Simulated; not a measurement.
# UB3LYP/6-31G(d) (Cartesian functions) run of CF (SMILES [C]F)

Aim: the electronic atomisation energy of CF at UB3LYP/6-31G* (Cartesian functions), from 3 runs. 

The calculation is run with an electronic-structure code.

36 further runs of the same task are left out: 36 set aside as unsound or not needed.

**1. Starting point**

CF: 2 atoms, total charge 0, spin state doublet. SMILES: `[C]F`. The coordinates come from a PBE0-D4/def2-TZVP relaxation.

Bond lengths: C1–F2 1.268 Å.

**2. A single-point energy at UB3LYP/6-31G(d) (Cartesian functions)**

Input file job.yaml:

```yaml
crystal:
  periodic: [false, false, false]
  atoms:
    - {symbol: C, position_ang: [-0.000000, 0.000000, 0.003080]}
    - {symbol: F, position_ang: [0.000000, -0.000000, 1.271320]}
basis:
  gaussian:
    orbitals: "6-31G*"
magnetization:
  spin_polarized: true
  initial_magnetization: 1
hamiltonian:
  xc: {name: B3LYP}
accuracy: high
output: {orbitals: {seedname: orbitals}}
```

Command:

```console
$ dft run job.yaml --threads 1 --pin off --max-ram 3480MiB --events-out events.jsonl --progress --plain --runs-dir runs
```

Log:

```text
Warning: RAYON_NUM_THREADS=1 ignored (pool sized by the plan → 1); use --threads N
Functional definition: B3LYP
  name "B3LYP"
  parameter a0 = 0.2
  parameter ax = 0.72
  parameter ac = 0.81
  exchange = (1 - a0 - ax)*slater_x + ax*b88_x + a0*exact_x
  correlation = (1 - ac)*vwn_rpa_c + ac*lyp_c
524 factors; integrals over basis functions are off by at most 3.1e-9 eV
mean field evaluation 1: about -3748.8163 eV, gradient 8.4e0 eV
mean field evaluation 2: about -3749.0051 eV, gradient 5.6e0 eV
mean field evaluation 4: about -3749.0948 eV, gradient 4.5e-1 eV
mean field evaluation 8: about -3749.0937 eV, gradient 3.9e-3 eV
mean field evaluation 16: about -3749.0937 eV, gradient 1.6e-7 eV
mean field -3749.09367614 eV, -137.7766513711 hartree, gradient 3.0e-8 eV, S^2 0.752583; 0 other end points of the search recorded, 0 dependent functions left out
reference -3749.09369414 eV, -137.7766520327 hartree; 8, 7 occupied and 22, 23 virtual orbitals, 524 factors
Total energy: -3749.09369414 eV, -137.7766520327 hartree
```

It took 1.1 s on 1 thread of Arm Neoverse V1, shared host; peak memory 0.095 GiB.

**3. The C atom**

Input file in.yaml:

```yaml
basis:
  gaussian: {orbitals: "6-31G*"}
crystal:
  periodic: [false, false, false]
  atoms:
    - symbol: C
      position_ang: [0.000000, 0.000000, 0.000000]
magnetization: {spin_polarized: true, initial_magnetization: 2}
hamiltonian: {xc: {name: B3LYP}}
accuracy: high
```

Command:

```console
$ dft run in.yaml --threads 1 --pin off --max-ram 3480MiB --events-out events.jsonl --progress --plain --runs-dir runs
```

Log:

```text
Warning: RAYON_NUM_THREADS=1 ignored (pool sized by the plan → 1); use --threads N
Functional definition: B3LYP
  name "B3LYP"
  parameter a0 = 0.2
  parameter ax = 0.72
  parameter ac = 0.81
  exchange = (1 - a0 - ax)*slater_x + ax*b88_x + a0*exact_x
  correlation = (1 - ac)*vwn_rpa_c + ac*lyp_c
99 factors; integrals over basis functions are off by at most 1.2e-9 eV
mean field evaluation 1: about -1029.7704 eV, gradient 4.0e0 eV
mean field evaluation 2: about -1029.8408 eV, gradient 1.2e0 eV
mean field evaluation 4: about -1029.8494 eV, gradient 2.4e-1 eV
mean field evaluation 8: about -1029.8497 eV, gradient 1.9e-5 eV
mean field -1029.84972461 eV, -37.8462793223 hartree, gradient 1.3e-8 eV, S^2 2.001991; 0 other end points of the search recorded, 0 dependent functions left out
reference -1029.84974235 eV, -37.8462799741 hartree; 4, 2 occupied and 11, 13 virtual orbitals, 99 factors
Total energy: -1029.84974235 eV, -37.8462799741 hartree
```

It took 0.32 s on 1 thread of Arm Neoverse V1, shared host.

**4. The F atom at the same level**

Input file input.yaml:

```yaml
crystal:
  periodic: [false, false, false]
  atoms:
    - {symbol: F, position_ang: [0.000000, 0.000000, 0.000000]}
basis:
  gaussian:
    orbitals: "6-31G*"
magnetization:
  spin_polarized: true
  initial_magnetization: 1
hamiltonian:
  xc: {name: B3LYP}
accuracy: high
```

Run the same way, it converges to -99.71554 Eh (log not shown).

**5. Results**

At UB3LYP/6-31G* (Cartesian functions):

| quantity | value |
| --- | --- |
| molecule: total energy | -137.77665 Eh |
| molecule: HOMO energy (highest over α and β) | -5.40 eV |
| molecule: LUMO energy (lowest over α and β) | -2.46 eV |
| molecule: ⟨S²⟩ | 0.753 |
| C atom: total energy | -37.84628 Eh |
| C atom: ⟨S²⟩ | 2.002 |
| F atom: total energy | -99.71554 Eh |
| F atom: ⟨S²⟩ | 0.751 |
| electronic atomisation energy | 5.846 eV |

**Reading.** Taking the molecule apart into free atoms costs 5.85 eV (135 kcal/mol), before zero-point energy and without spin-orbit coupling.
